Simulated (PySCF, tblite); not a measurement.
# C6H12OSeSi: geometry, infrared bands and NMR shifts

What infrared bands and NMR shifts should C6H12OSeSi (`CC(=O)[Si@H]1CC(C)(C)[Se]1`) show?

The runs use tblite 0.8.0 and PySCF 2.14.0, with density-fitted response routines of our own; the level of theory stands in each step. All values are computed, except where a source is named. Atoms count from 0, in the outputs and in this text.

## Step 1: Starting geometry

21 atoms, charge 0, multiplicity 1; geometry from: force field or distance geometry start.

Bonds of the start (Å): C0–C1 1.49, C1–O2 1.26, C1–Si3 1.81, Si3–C4 1.83, C4–C5 1.50, C5–C6 1.52, C5–C7 1.50, C5–Se8 1.94, Se8–Si3 2.25, C0–H9 1.11, C0–H10 1.09, C0–H11 1.11, Si3–H12 1.46, C4–H13 1.10, C4–H14 1.12, C6–H15 1.09, C6–H16 1.13, C6–H17 1.11, C7–H18 1.10, C7–H19 1.12, C7–H20 1.13.

## Step 2: Optimising the geometry with GFN2-xTB

The job: settings as JSON, then the geometry in Å.

```
{"job": {"kind": "relax", "xc": "GFN2-xTB", "basis": "xTB"}, "charge": 0, "multiplicity": 1}
C      3.474600     0.205100    -0.692800
C      2.602400    -0.523800     0.275200
O      3.221100    -1.010300     1.258700
Si     0.808400    -0.726000     0.098200
C     -0.269200     0.716700     0.429000
C     -1.366200     0.155400    -0.432400
C     -2.467000     1.120800    -0.836300
C     -1.970500    -1.082400     0.161300
Se    -0.095400    -0.124200    -1.867000
H      2.952900     0.229400    -1.672300
H      3.691200     1.192500    -0.280200
H      4.377700    -0.423200    -0.823800
H      0.346500    -2.046300     0.512300
H     -0.541500     0.911900     1.474000
H      0.095900     1.679500    -0.019100
H     -2.137700     2.156000    -0.869000
H     -3.275900     0.990400    -0.061800
H     -2.857700     0.723900    -1.798700
H     -1.499200    -1.396900     1.106000
H     -2.071400    -1.920800    -0.575200
H     -3.027800    -0.810700     0.436500
```

Command:

```bash
$ OMP_NUM_THREADS=1 python probes_run.py task.json out
```

This one command runs all jobs of the session in turn.

The log of the run:

```text
step      E/eV     max force
  0    -758.24082    5.268
  1    -758.69373    5.019
  2    -758.93581    1.364
  3    -759.06298    1.095
  4    -759.18483    0.707
  5    -759.23322    0.762
  6    -759.29781    0.738
  7    -759.34835    0.554
  8    -759.39258    0.446
  9    -759.42466    0.431
 10    -759.45169    0.399
 11    -759.47199    0.296
 12    -759.48967    0.245
 13    -759.50518    0.278
 14    -759.51995    0.303
 15    -759.53677    0.306
 16    -759.55698    0.283
 17    -759.57854    0.359
 18    -759.59696    0.361
 19    -759.61002    0.249
 20    -759.62044    0.238
 21    -759.63123    0.292
 22    -759.64269    0.294
 23    -759.65393    0.274
 24    -759.66485    0.312
 25    -759.67578    0.303
 26    -759.68538    0.272
 27    -759.69193    0.170
 28    -759.69623    0.176
 29    -759.70026    0.164
 30    -759.70500    0.214
 31    -759.71008    0.185
 32    -759.71493    0.214
 33    -759.71982    0.221
 34    -759.72547    0.200
 35    -759.73202    0.247
 36    -759.73828    0.178
 37    -759.74354    0.148
 38    -759.74904    0.161
 39    -759.75614    0.309
 40    -759.76410    0.483
 41    -759.77339    0.396
 42    -759.78485    0.204
 43    -759.79240    0.217
 44    -759.79931    0.225
 45    -759.80954    0.242
 46    -759.81818    0.249
 47    -759.82589    0.339
 48    -759.83477    0.301
 49    -759.84268    0.251
 50    -759.85081    0.214
 51    -759.85501    0.195
 52    -759.86064    0.171
 53    -759.86598    0.210
 54    -759.87154    0.170
 55    -759.87565    0.161
 56    -759.87953    0.166
 57    -759.88333    0.163
 58    -759.88727    0.144
 59    -759.89073    0.114
 60    -759.89384    0.123
 61    -759.89612    0.122
 62    -759.89790    0.107
 63    -759.89954    0.096
 64    -759.90138    0.096
 65    -759.90338    0.103
 66    -759.90545    0.098
 67    -759.90708    0.088
 68    -759.90844    0.078
 69    -759.90961    0.071
 70    -759.91070    0.090
 71    -759.91171    0.077
 72    -759.91267    0.063
 73    -759.91358    0.069
 74    -759.91446    0.069
 75    -759.91544    0.073
 76    -759.91674    0.073
 77    -759.91841    0.087
 78    -759.92039    0.100
 79    -759.92226    0.095
 80    -759.92389    0.076
 81    -759.92526    0.086
 82    -759.92637    0.076
 83    -759.92711    0.061
 84    -759.92766    0.054
 85    -759.92827    0.055
 86    -759.92905    0.066
 87    -759.92993    0.074
 88    -759.93072    0.072
 89    -759.93138    0.066
 90    -759.93202    0.065
 91    -759.93262    0.055
 92    -759.93316    0.063
 93    -759.93365    0.071
 94    -759.93417    0.057
 95    -759.93471    0.051
 96    -759.93525    0.049
 97    -759.93569    0.042
 98    -759.93608    0.037
 99    -759.93644    0.047
100    -759.93682    0.055
101    -759.93715    0.045
102    -759.93747    0.040
103    -759.93777    0.036
104    -759.93805    0.042
105    -759.93830    0.043
106    -759.93854    0.037
107    -759.93883    0.039
108    -759.93920    0.065
109    -759.93964    0.048
110    -759.94010    0.057
111    -759.94050    0.038
112    -759.94086    0.046
113    -759.94116    0.046
114    -759.94150    0.040
115    -759.94181    0.037
116    -759.94200    0.032
117    -759.94221    0.032
118    -759.94242    0.033
119    -759.94260    0.027
120    -759.94273    0.023
121    -759.94284    0.027
122    -759.94297    0.023
123    -759.94308    0.020
124    -759.94315    0.017
125    -759.94320    0.017
126    -759.94324    0.017
127    -759.94329    0.013
128    -759.94333    0.013
129    -759.94336    0.010
130    -759.94338    0.013
131    -759.94340    0.015
132    -759.94343    0.013
133    -759.94345    0.012
134    -759.94347    0.010
135    -759.94348    0.006
```

Step by step: (not every step is listed)

| step | energy from step 0 (eV) | largest force (eV/Å) |
| --- | --- | --- |
| 0 | 0.0000 | 5.2676 |
| 1 | -0.4529 | 5.0186 |
| 2 | -0.6950 | 1.3636 |
| 3 | -0.8222 | 1.0949 |
| 4 | -0.9440 | 0.7074 |
| 5 | -0.9924 | 0.7625 |
| 6 | -1.0570 | 0.7378 |
| 7 | -1.1075 | 0.5541 |
| 8 | -1.1518 | 0.4455 |
| 20 | -1.3796 | 0.2382 |
| 32 | -1.4741 | 0.2136 |
| 44 | -1.5585 | 0.2254 |
| 56 | -1.6387 | 0.1656 |
| 68 | -1.6676 | 0.0782 |
| 80 | -1.6831 | 0.0758 |
| 92 | -1.6923 | 0.0631 |
| 104 | -1.6972 | 0.0420 |
| 116 | -1.7012 | 0.0322 |
| 128 | -1.7025 | 0.0127 |
| 130 | -1.7026 | 0.0127 |
| 131 | -1.7026 | 0.0149 |
| 132 | -1.7026 | 0.0128 |
| 133 | -1.7026 | 0.0121 |
| 134 | -1.7027 | 0.0102 |
| 135 | -1.7027 | 0.0064 |

Close pairs (by a distance rule), those that changed most:

| bond | before (Å) | after (Å) | change (Å) |
| --- | --- | --- | --- |
| C5–Se8 | 1.937 | 2.051 | +0.115 |
| C1–Si3 | 1.814 | 1.927 | +0.113 |
| Si3–C4 | 1.831 | 1.907 | +0.076 |
| C1–O2 | 1.260 | 1.206 | -0.054 |
| Si3–Se8 | 2.245 | 2.298 | +0.053 |
| C6–H16 | 1.127 | 1.090 | -0.038 |
| C7–H20 | 1.126 | 1.090 | -0.036 |
| C4–C5 | 1.503 | 1.537 | +0.034 |

The next job starts from the end point, and lists it.

## Step 3: Harmonic vibrations with GFN2-xTB

The job: settings as JSON, then the geometry in Å.

```
{"job": {"kind": "ir", "xc": "GFN2-xTB", "basis": "xTB"}, "charge": 0, "multiplicity": 1}
C      3.160039     0.562725    -0.815044
C      2.828417    -0.486756     0.200858
O      3.647959    -1.026461     0.901418
Si     0.986681    -1.030824     0.363868
C     -0.332511     0.292770     0.744604
C     -1.339787    -0.049419    -0.365278
C     -1.888470     1.165612    -1.084570
C     -2.453520    -0.943024     0.144563
Se    -0.159018    -1.158420    -1.623902
H      2.840461     0.209397    -1.794701
H      2.599731     1.469146    -0.592803
H      4.225945     0.778213    -0.828530
H      0.905582    -2.233955     1.195057
H     -0.790452     0.242293     1.730778
H      0.044920     1.307405     0.613809
H     -1.081486     1.768433    -1.496501
H     -2.461891     1.778380    -0.389254
H     -2.541092     0.861569    -1.900999
H     -2.044605    -1.812980     0.654911
H     -3.075314    -1.285755    -0.680439
H     -3.080506    -0.391409     0.844812
```

The log of the run:

```text
mode    cm-1     km/mol
  1      25.5      5.70
  2      40.6      0.82
  3      75.6      2.73
  4     108.3      0.90
  5     116.0      5.76
  6     215.2      0.72
  7     230.0      0.49
  8     238.3      0.06
  9     252.2      0.29
 10     276.4      0.68
 11     284.3      6.51
 12     340.0     28.26
 13     379.9      0.36
 14     408.9      8.18
 15     420.8      5.21
 16     436.6      8.02
 17     505.5      1.64
 18     536.7    191.68
 19     621.5     63.49
 20     639.3    102.23
 21     747.4     42.76
 22     778.2     69.77
 23     851.9      8.68
 24     948.0      0.46
 25     960.4      0.15
 26     966.0      1.42
 27     978.8      6.85
 28     996.7      3.39
 29    1048.3     12.09
 30    1108.1     60.30
 31    1130.5     96.37
 32    1190.1     14.92
 33    1228.7     31.40
 34    1251.2     10.32
 35    1356.6     33.29
 36    1398.2     14.98
 37    1412.0      9.33
 38    1438.5     11.90
 39    1443.8     17.64
 40    1459.9      5.63
 41    1477.2      3.00
 42    1482.9      0.65
 43    1488.2      4.96
 44    1496.6      1.22
 45    1743.7    312.12
 46    2237.6    275.46
 47    2977.9     20.67
 48    2997.1      2.41
 49    2999.1      3.47
 50    3004.4     76.27
 51    3009.4      7.63
 52    3019.9      6.10
 53    3020.9      9.96
 54    3025.2     29.88
 55    3028.0     13.55
 56    3028.2     16.28
 57    3040.8     18.93
```

Which atoms move in the most intense modes:

| cm⁻¹ | km/mol | atoms |
| --- | --- | --- |
| 537 | 191.7 | H12 77 % |
| 622 | 63.5 | H12 39 %, C0 18 %, C1 16 %, O2 11 % |
| 639 | 102.2 | H12 38 %, Si3 21 % |
| 778 | 69.8 | C4 41 %, Si3 27 %, H13 21 % |
| 1130 | 96.4 | C1 50 %, H11 25 %, C0 19 % |
| 1744 | 312.1 | C1 60 %, O2 39 % |
| 2238 | 275.5 | H12 97 % |
| 3004 | 76.3 | H16 53 %, H20 32 % |

## Step 4: Nuclear shieldings: PBE0/pcSseg-1

The job, as its differences from that of step 3:

```diff
@@ -1,2 +1,2 @@
-{"job": {"kind": "ir", "xc": "GFN2-xTB", "basis": "xTB"}, "charge": 0, "multiplicity": 1}
+{"job": {"kind": "nmr", "xc": "PBE0", "basis": "pcSseg-1"}, "charge": 0, "multiplicity": 1}
 C      3.160039     0.562725    -0.815044
```

Level: GIAO PBE0/pcSseg-1 NMR shielding, non-relativistic, gas phase.

The log of the run:

```text
coarse grid: 79672 points
cycle   1  E = -3000.9186339298  dE =  4.358e-02  |g| = 1.043e+00  |ddm| = 4.311e+00
cycle   2  E = -3000.5089309088  dE =  4.097e-01  |g| = 1.692e+00  |ddm| = 2.223e+00
cycle   3  E = -3001.0457337265  dE = -5.368e-01  |g| = 3.976e-01  |ddm| = 1.910e+00
cycle   4  E = -3001.0747243689  dE = -2.899e-02  |g| = 8.586e-02  |ddm| = 3.517e-01
cycle   5  E = -3001.0762625713  dE = -1.538e-03  |g| = 2.645e-02  |ddm| = 9.394e-02
cycle   6  E = -3001.0764177214  dE = -1.552e-04  |g| = 9.224e-03  |ddm| = 3.509e-02
cycle   7  E = -3001.0764379405  dE = -2.022e-05  |g| = 3.320e-03  |ddm| = 1.195e-02
cycle   8  E = -3001.0764401174  dE = -2.177e-06  |g| = 7.457e-04  |ddm| = 3.569e-03
final grid: 167920 points
cycle   9  E = -3001.0765034498  dE =  1.078e-07  |g| = 1.381e-03  |ddm| = 4.198e-03
cycle  10  E = -3001.0765022865  dE =  1.163e-06  |g| = 2.801e-03  |ddm| = 3.301e-03
cycle  11  E = -3001.0765038445  dE = -1.558e-06  |g| = 2.030e-04  |ddm| = 2.169e-03
cycle  12  E = -3001.0765038540  dE = -9.441e-09  |g| = 3.404e-05  |ddm| = 2.252e-04
cycle  13  E = -3001.0765038542  dE = -2.328e-10  |g| = 1.163e-05  |ddm| = 4.555e-05
converged SCF energy = -3001.0765038542

GIAO shielding tensors (ppm)
atom      isotropic    diamagn.    paramagn.     s11        s22        s33       span
  0 C      149.040     249.820    -100.780    118.808    142.798    185.515     66.706
  1 C      -55.802     257.830    -313.632   -153.365   -108.006     93.964    247.329
  2 O     -524.469     394.817    -919.286  -1414.446   -502.773    343.813   1758.259
  3 Si     397.887     880.731    -482.844    324.858    376.397    492.405    167.546
  4 C      151.784     254.166    -102.382    122.663    142.014    190.676     68.012
  5 C      125.954     248.782    -122.828    101.177    116.040    160.645     59.468
  6 C      144.913     246.287    -101.375    126.324    128.308    180.107     53.783
  7 C      146.015     247.067    -101.052    122.435    138.347    177.263     54.828
  8 Se    1568.201    3004.971   -1436.770    937.353   1459.795   2307.455   1370.103
  9 H       28.206      29.449      -1.243     23.385     29.700     31.532      8.147
 10 H       28.850      30.931      -2.081     25.047     30.442     31.061      6.015
 11 H       29.503      26.650       2.852     26.425     27.298     34.785      8.360
 12 H       26.512      29.879      -3.367     22.053     25.196     32.287     10.234
 13 H       29.932      33.307      -3.376     25.883     27.362     36.550     10.667
 14 H       29.306      34.039      -4.733     26.551     27.604     33.764      7.213
 15 H       29.409      30.876      -1.467     25.311     28.832     34.083      8.772
 16 H       30.263      30.325      -0.062     26.265     27.628     36.895     10.630
 17 H       29.998      30.787      -0.789     26.672     27.395     35.927      9.255
 18 H       29.266      30.584      -1.318     25.323     28.557     33.918      8.595
 19 H       29.786      30.802      -1.016     26.210     27.809     35.340      9.130
 20 H       30.318      30.366      -0.048     26.273     27.419     37.264     10.991
```

Run time: 2.3 min. Hardware: 1 thread of Arm Neoverse N1, shared host; peak memory 1.1 GiB.

The references, computed at this level on geometries of the same kind, shield at (ppm): 1H TMS 31.72, 13C TMS 186.9, 29Si TMS 349.2, 17O H2O 336.1, 77Se Me2Se 1758. Their shielding less the atom's gives the shift. The references are single molecules in the gas phase, so shifts against H2O, NH3, PH3, H3PO4 or CFCl3 are not on the usual liquid scales and can be off by tens of ppm. Atoms listed in one row are averaged.

| atoms | environment | σ (ppm) | δ (ppm) |
| --- | --- | --- | --- |
| C1 | carbonyl carbon | -55.8 | 242.7 |
| C5 | fully substituted sp3 carbon bonded to Se | 126.0 | 61.0 |
| C6 | methyl carbon | 144.9 | 42.0 |
| C7 | methyl carbon | 146.0 | 40.9 |
| C0 | methyl carbon α to a carbonyl | 149.0 | 37.9 |
| C4 | sp3 CH2 bonded to Si | 151.8 | 35.1 |
| H12 | hydrogen on a silicon bonded to 2 C, Se, in a 4-membered ring | 26.51 | 5.21 |
| H9, H10, H11 | hydrogen on a methyl carbon α to a carbonyl | 28.85 | 2.86 |
| H14 | hydrogen on an sp3 CH2 bonded to Si | 29.31 | 2.41 |
| H18, H19, H20 | hydrogen on a methyl carbon | 29.79 | 1.93 |
| H15, H16, H17 | hydrogen on a methyl carbon | 29.89 | 1.83 |
| H13 | hydrogen on an sp3 CH2 bonded to Si | 29.93 | 1.79 |
| O2 | carbonyl oxygen | -524.5 | 860.5 |
| Si3 | silicon bonded to 2 C, Se, H, in a 4-membered ring | 397.9 | -48.7 |
| Se8 | selenium bonded to C, Si, in a 4-membered ring | 1568 | 190 |

The run also stored atomic charges by several schemes (e):

| atoms | Mulliken | IAO | Hirshfeld | ESP fit |
| --- | --- | --- | --- | --- |
| C0 | -0.26 | -0.47 | -0.13 | -0.63 |
| C1 | -0.07 | 0.15 | 0.09 | 0.74 |
| O2 | -0.34 | -0.38 | -0.22 | -0.53 |
| Si3 | 0.82 | 0.72 | 0.32 | 0.26 |
| C4 | -0.39 | -0.54 | -0.17 | -0.64 |
| C5 | -0.62 | 0.01 | 0.03 | 0.55 |
| C6 | -0.11 | -0.42 | -0.13 | -0.55 |
| C7 | -0.10 | -0.41 | -0.13 | -0.72 |
| Se8 | -0.33 | -0.21 | -0.08 | -0.30 |

Mayer bond orders: C0–C1 0.99, C1–O2 1.93, C1–Si3 0.82, Si3–C4 0.90, C4–C5 0.93, C5–C6 1.01, C5–C7 0.97, C5–Se8 1.01, Se8–Si3 0.91.

Ring of atoms Si3, C4, C5, Se8: NICS(0) -3.1, NICS(1) -0.3, NICS(1)zz 7.6 ppm (means of both faces).

## Step 5: Outcome

| quantity | value |
| --- | --- |
| strongest single infrared mode (GFN2-xTB) | 1744 cm⁻¹, 312 km/mol |
| zero-point energy (GFN2-xTB) | 102.8 kcal/mol |
| 13C shifts against TMS (PBE0/pcSseg-1) | 242.7, 61.0, 42.0, 40.9, 37.9, 35.1 ppm |
| 1H shifts against TMS (PBE0/pcSseg-1, means over atoms taken as alike) | 5.21, 2.86, 2.41, 1.93, 1.83, 1.79 ppm |
| 17O shifts against H2O (PBE0/pcSseg-1) | 860.5 ppm |
| 29Si shifts against TMS (PBE0/pcSseg-1) | -48.7 ppm |
| 77Se shifts against Me2Se (PBE0/pcSseg-1) | 190 ppm |

**Reading.** Relaxing lowered the energy by 1.703 eV in 135 steps; the close pair that moved most is C5–Se8, from 1.937 to 2.051 Å. No mode is imaginary among the 57: a minimum at this level. The strongest single mode, at 1744 cm⁻¹, moves mainly C1 and O2. GFN2-xTB is a fitted tight-binding method: band positions and strengths are rough. Its intensities can rank the bands wrongly. At PBE0/pcSseg-1: The widest tensor belongs to O2: span 1758 ppm, with a paramagnetic part of -919 ppm. Spin-orbit coupling is left out, which matters for shieldings and couplings at and beside the heavy atoms.
